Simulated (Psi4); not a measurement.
# CSe (SMILES [C][Se]), step by step

Wanted: a geometry optimisation (TPSS-D4/6-311G**), then vibrational wavenumbers, then the energy (CCSD(T)/cc-pVTZ) of CSe. Input form: a Python script.

The calculation is run with Psi4 1.11.

### 1 The molecule

CSe: 2 atoms, total charge 0, spin state singlet. As SMILES, `[C][Se]`. All atoms were displaced at random from a relaxed shape. The run starts from this shape.

Bond lengths: C1–Se2 1.712 Å.

### 2 A structure relaxation at TPSS-D4/6-311G(d,p) (density fitting with def2-universal-jkfit) (run 1)

Contents of cse.xyz:

```xyz
2
CSe
C      0.070921    -0.076646    -0.043918
Se    -0.002453    -0.046908     1.666712
```

Contents of calc.py:

```python
import psi4

psi4.set_memory('1600 MB')
psi4.set_num_threads(1)
psi4.set_output_file('run.log', False)

with open('cse.xyz') as f:
    atoms = ''.join(f.readlines()[2:])
mol = psi4.geometry('0 1\n' + atoms + 'symmetry c1')

psi4.set_options(dict(basis='6-311G**', reference='rks', geom_maxiter=60, df_basis_scf='def2-universal-jkfit'))

result, w = psi4.optimize("TPSS-D4", return_wfn=True)
print(f'TPSS-D4 energy: {result:.10f} Eh')
mol.save_xyz_file('final.xyz', False)
for k, v in sorted(psi4.core.scalar_variables().items()):
    print(f'{k:45s} {v:18.10f}')
```

Launch:

```sh
$ python calc.py
```

run.log:

```text
[...]
  Running in c1 symmetry.
[...]
  Nuclear repulsion =   63.039183594168243
[...]
  Multiplicity = 1
[...]
  Nalpha       = 20
  Nbeta        = 20
[...]
    Number of basis functions: 62
[...]
   @DF-RKS iter   0: -2439.48263715481926   -2.43948e+03   1.41415e-03
[...]
   @DF-RKS iter   7: -2439.47276778562082   -2.72848e-12   6.50690e-09 DIIS
[...]
    Orbital Energies [Eh]
    ---------------------
    Doubly Occupied:
       1A   -452.819454     2A    -57.574396     3A    -51.645655
       4A    -51.645655     5A    -51.644814     6A    -10.084789
       7A     -7.646786     8A     -5.603441     9A     -5.603441
      10A     -5.603054    11A     -2.006823    12A     -2.005041
      13A     -2.005041    14A     -2.004928    15A     -2.004924
      16A     -0.736749    17A     -0.479002    18A     -0.300269
      19A     -0.300269    20A     -0.266984
[...]
  @DF-RKS Final Energy: -2439.47276778562082
   => Energetics <=
    Nuclear Repulsion Energy =             63.7816134339927530
    One-Electron Energy =               -3519.9537323048361941
    Two-Electron Energy =                1109.0657545792550991
    DFT Exchange-Correlation Energy =     -92.3650242961521997
    Empirical Dispersion Energy =          -0.0013791978804616
    VV10 Nonlocal Energy =                  0.0000000000000000
    Total Energy =                      -2439.4727677856208174
[...]
 Multipole Moments:
 ------------------------------------------------------------------------------------
     Multipole            Electronic (a.u.)      Nuclear  (a.u.)        Total (a.u.)
 ------------------------------------------------------------------------------------
 L = 1.  Multiply by 2.5417464519 to convert [e a0] to [Debye]
 Dipole X            :          0.0000000            0.0000000            0.0000000
 Dipole Y            :          0.0000000            0.0000000            0.0000000
 Dipole Z            :          3.2834542           -2.4879511            0.7955031
 Magnitude           :                                                    0.7955031
[...]
  -Total Gradient:
     Atom            X                  Y                   Z
    ------   -----------------  -----------------  -----------------
       1        0.000000000000    -0.000000000000    -0.000053750816
       2        0.000000000000    -0.000000000001     0.000185542222
[...]
    Final optimized geometry and variables:
    Molecular point group: c1
    Full point group: C_inf_v
    Geometry (in Angstrom), charge = 0, multiplicity = 1:
    C            0.000000000000     0.000000000000    -1.471562767573
    SE          -0.000000000000    -0.000000000000     0.220964987128
```

The script printed:

```text
Optimizer: Optimization complete!
TPSS-D4 energy: -2439.4727677856 Eh
CURRENT ENERGY                                  -2439.4727677856
CURRENT REFERENCE ENERGY                        -2439.4727677856
DD SOLVATION ENERGY                                 0.0000000000
DFT FUNCTIONAL TOTAL ENERGY                     -2439.4713885877
DFT TOTAL ENERGY                                -2439.4727677856
DFT VV10 ENERGY                                     0.0000000000
DFT XC ENERGY                                     -92.3650242962
DISPERSION CORRECTION ENERGY                       -0.0013791979
GRID ELECTRONS ALPHA                               20.0000011666
GRID ELECTRONS BETA                                20.0000011666
GRID ELECTRONS TOTAL                               40.0000023333
NUCLEAR REPULSION ENERGY                           63.7816134340
ONE-ELECTRON ENERGY                             -3519.9537323048
OPTIMIZATION ITERATIONS                             3.0000000000
PCM POLARIZATION ENERGY                             0.0000000000
PE ENERGY                                           0.0000000000
SCF ITERATION ENERGY                            -2439.4727677856
SCF ITERATIONS                                      7.0000000000
SCF TOTAL ENERGY                                -2439.4727677856
TPSS-D4(BJ,EEQ)ATM DISPERSION CORRECTION ENERGY      -0.0013791979
TWO-ELECTRON ENERGY                              1109.0657545793
XC GRID RADIAL POINTS                              75.0000000000
XC GRID SPHERICAL POINTS                          302.0000000000
XC GRID TOTAL POINTS                            42252.0000000000
```

It took 23 s on 1 thread of Intel Xeon Platinum 8259CL at 2.50GHz (Skylake/Cascade Lake), shared host; peak memory 0.4 GiB.

The path in brief:

| step | energy from the first frame kept (eV) | largest force (eV/Å) |
| --- | --- | --- |
| 0 | 0.0000 | 0.7730 |
| 1 | -0.0076 | 0.1200 |
| 2 | -0.0078 | 0.0095 |

After the run. Bond lengths: C1–Se2 1.693 Å.

### 3 The harmonic vibrations at TPSS-D4/6-311G(d,p) (density fitting with def2-universal-jkfit) (run 2)

Contents of cse.xyz:

```xyz
2
CSe
C      0.070178    -0.076345    -0.026606
Se    -0.002341    -0.046953     1.664112
```

Contents of job.py:

```python
import psi4

psi4.set_memory('1600 MB')
psi4.set_num_threads(1)
psi4.core.set_output_file('run.log', False)

with open('cse.xyz') as f:
    atoms = ''.join(f.readlines()[2:])
molecule = psi4.geometry('0 1\n' + atoms + '')

psi4.set_options({
    'basis': '6-311G**',
    't': 600.0,
    'rotational_symmetry_number': 1,
    'df_basis_scf': 'def2-universal-jkfit',
})

E, wfn = psi4.frequencies("tpss-d4", return_wfn=True)
print(f'tpss-d4 energy: {E:.10f} Eh')
print('wavenumbers / cm^-1:', wfn.frequencies().np.round(1))
for k, v in sorted(psi4.core.scalar_variables().items()):
    print(f'{k:45s} {v:18.10f}')
```

Launch:

```sh
$ python job.py
```

run.log, shortened:

```text
[...]
  Running in c2v symmetry.
[...]
  Nuclear repulsion =   63.781612876099096
[...]
  Multiplicity = 1
[...]
  Nalpha       = 20
  Nbeta        = 20
[...]
    Number of basis functions: 62
[...]
   @DF-RKS iter   1: -2438.56745291947618   -1.70284e+00   8.00832e-02 DIIS/ADIIS
[...]
  Running in cs symmetry.
[...]
   @DF-RKS iter  12: -2439.47276778500827   -1.81899e-12   1.93575e-09 DIIS
[...]
  @DF-RKS Final Energy: -2439.47276778500827
   => Energetics <=
    Nuclear Repulsion Energy =             63.7816054062495326
    One-Electron Energy =               -3519.9537227958007861
    Two-Electron Energy =                1109.0657531945066694
    DFT Exchange-Correlation Energy =     -92.3650243920898788
    Empirical Dispersion Energy =          -0.0013791978738646
    VV10 Nonlocal Energy =                  0.0000000000000000
    Total Energy =                      -2439.4727677850082728
[...]
 Multipole Moments:
 ------------------------------------------------------------------------------------
     Multipole            Electronic (a.u.)      Nuclear  (a.u.)        Total (a.u.)
 ------------------------------------------------------------------------------------
 L = 1.  Multiply by 2.5417464519 to convert [e a0] to [Debye]
 Dipole X            :          0.0000000            0.0000000            0.0000000
 Dipole Y            :          0.0015891           -0.0012041            0.0003850
 Dipole Z            :          3.2834538           -2.4879512            0.7955026
 Magnitude           :                                                    0.7955027
[...]
  -Total Gradient:
     Atom            X                  Y                   Z
    ------   -----------------  -----------------  -----------------
       1        0.000000000000    -0.000000026096    -0.000053919202
       2        0.000000000000     0.000000089878     0.000185710635
[...]
  ==> Harmonic Vibrational Analysis <==
[...]
  Freq [cm^-1]                1025.1198
[...]
  IR activ [km/mol]            47.6797
[...]
  Total E_0, Enthalpy at 0 [K]                                                        -2439.47043239 [Eh]
[...]
  Total H, Enthalpy at  600.00 [K]                                                    -2439.46334490 [Eh]
[...]
  Total G, Gibbs energy at  600.00 [K]                                                -2439.51946229 [Eh]
[...]
```

The script printed:

```text
tpss-d4 energy: -2439.4727677849 Eh
wavenumbers / cm^-1: [1025.1]
CURRENT ENERGY                                  -2439.4727677849
CURRENT REFERENCE ENERGY                        -2439.4727677849
DD SOLVATION ENERGY                                 0.0000000000
DFT FUNCTIONAL TOTAL ENERGY                     -2439.4713885870
DFT TOTAL ENERGY                                -2439.4727677849
DFT VV10 ENERGY                                     0.0000000000
DFT XC ENERGY                                     -92.3650244990
DISPERSION CORRECTION ENERGY                       -0.0013791979
ENTHALPY                                        -2439.4633449016
ENTHALPY CORRECTION                                 0.0094228833
FINDIF NUMBER                                       5.0000000000
GIBBS FREE ENERGY                               -2439.5194622861
GIBBS FREE ENERGY CORRECTION                       -0.0466945013
GRID ELECTRONS ALPHA                               20.0000011666
GRID ELECTRONS BETA                                20.0000011666
GRID ELECTRONS TOTAL                               40.0000023333
NUCLEAR REPULSION ENERGY                           63.7816128761
ONE-ELECTRON ENERGY                             -3519.9537379145
PCM POLARIZATION ENERGY                             0.0000000000
PE ENERGY                                           0.0000000000
SCF ITERATION ENERGY                            -2439.4727677849
SCF ITERATIONS                                     12.0000000000
SCF TOTAL ENERGY                                -2439.4727677849
THERMAL ENERGY                                  -2439.4652449879
THERMAL ENERGY CORRECTION                           0.0075227970
TPSS-D4(BJ,EEQ)ATM DISPERSION CORRECTION ENERGY      -0.0013791979
TWO-ELECTRON ENERGY                              1109.0657609505
ZERO K ENTHALPY                                 -2439.4704323901
ZPVE                                                0.0023353948
```

Wall time 39 s (1 thread of Intel Xeon Platinum 8259CL at 2.50GHz (Skylake/Cascade Lake), shared host); peak memory 0.43 GiB.

### 4 The energy at CCSD(T)/cc-pVTZ (run 3)

cse.xyz is that of step 3.

Contents of cse.py:

```python
import psi4

psi4.set_memory(1600000000)
psi4.set_num_threads(1)
psi4.set_output_file('cse.out', False)

with open('cse.xyz') as f:
    atoms = ''.join(f.readlines()[2:])
mol = psi4.geometry('0 1\n' + atoms + '')

options = {'basis': 'cc-pVTZ', 'reference': 'rhf', 'scf_type': 'pk', 'freeze_core': 'true'}
psi4.set_options(options)

energy_value = psi4.energy("ccsd(t)")
print(f'ccsd(t) energy: {energy_value:.10f} Eh')
for k, v in sorted(psi4.core.scalar_variables().items()):
    print(f'{k:45s} {v:18.10f}')
```

Launch:

```sh
$ python cse.py
```

cse.out:

```text
[...]
  Running in c2v symmetry.
[...]
  Nuclear repulsion =   63.781612876099103
[...]
  Multiplicity = 1
[...]
  Nalpha       = 20
  Nbeta        = 20
[...]
    Number of basis functions: 73
[...]
   @RHF iter   1: -2437.23039126775666   -3.00745e+00   3.44553e-02 DIIS/ADIIS
[...]
   @RHF iter  11: -2437.66843339180468   -5.45697e-12   2.92548e-09 DIIS
[...]
    Orbital Energies [Eh]
    ---------------------
    Doubly Occupied:
       1A1  -460.867488     2A1   -60.671110     1B2   -54.271309
       1B1   -54.271309     3A1   -54.270709     4A1   -11.373461
       5A1    -8.938240     6A1    -6.668916     2B2    -6.668761
       2B1    -6.668761     7A1    -2.658622     1A2    -2.656750
       8A1    -2.656750     3B1    -2.656325     3B2    -2.656325
       9A1    -1.032949    10A1    -0.679476    11A1    -0.451409
       4B2    -0.420905     4B1    -0.420905
[...]
  @RHF Final Energy: -2437.66843339180468
   => Energetics <=
    Nuclear Repulsion Energy =             63.7816128760991035
    One-Electron Energy =               -3520.9791288281121524
    Two-Electron Energy =                1019.5290825602081668
    Total Energy =                      -2437.6684333918046832
[...]
 Multipole Moments:
 ------------------------------------------------------------------------------------
     Multipole            Electronic (a.u.)      Nuclear  (a.u.)        Total (a.u.)
 ------------------------------------------------------------------------------------
 L = 1.  Multiply by 2.5417464519 to convert [e a0] to [Debye]
 Dipole X            :          0.0000000            0.0000000            0.0000000
 Dipole Y            :          0.0000000            0.0000000            0.0000000
 Dipole Z            :          3.1311689           -2.4879512            0.6432177
 Magnitude           :                                                    0.6432177
[...]
      * MP2 total energy                      = -2438.024607112909507
[...]
      * CCSD total energy                     = -2438.032117937856128
[...]
      * CCSD(T) total energy                  = -2438.056395354850793
```

On the terminal:

```text
ccsd(t) energy: -2438.0563953549 Eh
(T) CORRECTION ENERGY                              -0.0242774170
CC D1 DIAGNOSTIC                                    0.0640079220
CC D2 DIAGNOSTIC                                    0.1917798946
CC NEW D1 DIAGNOSTIC                                0.0640079220
CC T1 DIAGNOSTIC                                    0.0227690166
CCSD CORRELATION ENERGY                            -0.3636845460
CCSD DOUBLES ENERGY                                -0.3636845460
CCSD ITERATIONS                                    14.0000000000
CCSD OPPOSITE-SPIN CORRELATION ENERGY              -0.2766488610
CCSD SAME-SPIN CORRELATION ENERGY                  -0.0870356850
CCSD SINGLES ENERGY                                 0.0000000000
CCSD TOTAL ENERGY                               -2438.0321179379
CCSD(T) CORRELATION ENERGY                         -0.3879619630
CCSD(T) TOTAL ENERGY                            -2438.0563953549
CURRENT CORRELATION ENERGY                         -0.3879619630
CURRENT ENERGY                                  -2438.0563953549
CURRENT REFERENCE ENERGY                        -2437.6684333918
DD SOLVATION ENERGY                                 0.0000000000
HF KINETIC ENERGY                                2437.6142233460
HF POTENTIAL ENERGY                             -4875.2826567378
HF TOTAL ENERGY                                 -2437.6684333918
HF VIRIAL RATIO                                     2.0000222390
MP2 CORRELATION ENERGY                             -0.3561737211
MP2 DOUBLES ENERGY                                 -0.3561737211
MP2 OPPOSITE-SPIN CORRELATION ENERGY               -0.2570838344
MP2 SAME-SPIN CORRELATION ENERGY                   -0.0990898867
MP2 SINGLES ENERGY                                 -0.0000000000
MP2 TOTAL ENERGY                                -2438.0246071129
NUCLEAR REPULSION ENERGY                           63.7816128761
ONE-ELECTRON ENERGY                             -3520.9791288281
PCM POLARIZATION ENERGY                             0.0000000000
PE ENERGY                                           0.0000000000
SCF ITERATION ENERGY                            -2437.6684333918
SCF ITERATIONS                                     11.0000000000
SCF TOTAL ENERGY                                -2437.6684333918
TWO-ELECTRON ENERGY                              1019.5290825602
```

It took 51 s on 1 thread of Intel Xeon Platinum 8259CL at 2.50GHz (Skylake/Cascade Lake), shared host; peak memory 1.1 GiB.

### 5 Outcome

| quantity | value |
| --- | --- |
| run 1, TPSS-D4/6-311G**: total energy at the end | -2439.47277 Eh |
| run 1, TPSS-D4/6-311G**: dipole moment | 2.02 D |
| run 1, TPSS-D4/6-311G**: HOMO energy | -7.26 eV |
| run 1, TPSS-D4/6-311G**: LUMO energy | -3.36 eV |
| run 1, TPSS-D4/6-311G**: HOMO–LUMO gap | 3.91 eV |
| run 1, TPSS-D4/6-311G**: bond length | 1.693 Å |
| run 1, TPSS-D4/6-311G**: dispersion energy | -3.62 kJ/mol |
| run 2, TPSS-D4/6-311G**: harmonic wavenumber | 1025 cm⁻¹ |
| run 2, TPSS-D4/6-311G**: zero-point energy | 6.1 kJ/mol |
| run 2, TPSS-D4/6-311G**: ideal-gas entropy at 600 K (symmetry number 1 as used) | 58.7 cal/(mol K) |
| run 3, CCSD(T)/cc-pVTZ: total energy | -2438.05640 Eh |
| run 3, CCSD(T)/cc-pVTZ: HOMO energy (Hartree–Fock orbitals) | -11.45 eV |
| run 3, CCSD(T)/cc-pVTZ: LUMO energy (Hartree–Fock orbitals) | 1.15 eV |
| run 3, CCSD(T)/cc-pVTZ: HOMO–LUMO gap (Hartree–Fock orbitals) | 12.61 eV |
| run 3, CCSD(T)/cc-pVTZ: correlation energy (10 core orbitals frozen) | -388.0 mEh |
| run 3, CCSD(T)/cc-pVTZ: (T) correction | -24.28 mEh |
| run 3, CCSD(T)/cc-pVTZ: T1 diagnostic | 0.023 |

What this shows: The optimisation (run 1, TPSS-D4/6-311G**) took 3 steps and changed the energy by -0.008 eV. The one mode (run 2, TPSS-D4/6-311G**) is real, so the shape is a minimum at this level. The T1 diagnostic (run 3, CCSD(T)/cc-pVTZ) of 0.023 is above the customary mark for such species, so a single reference may not serve. The triples (run 3, CCSD(T)/cc-pVTZ) make up 6.3 % of the correlation energy.
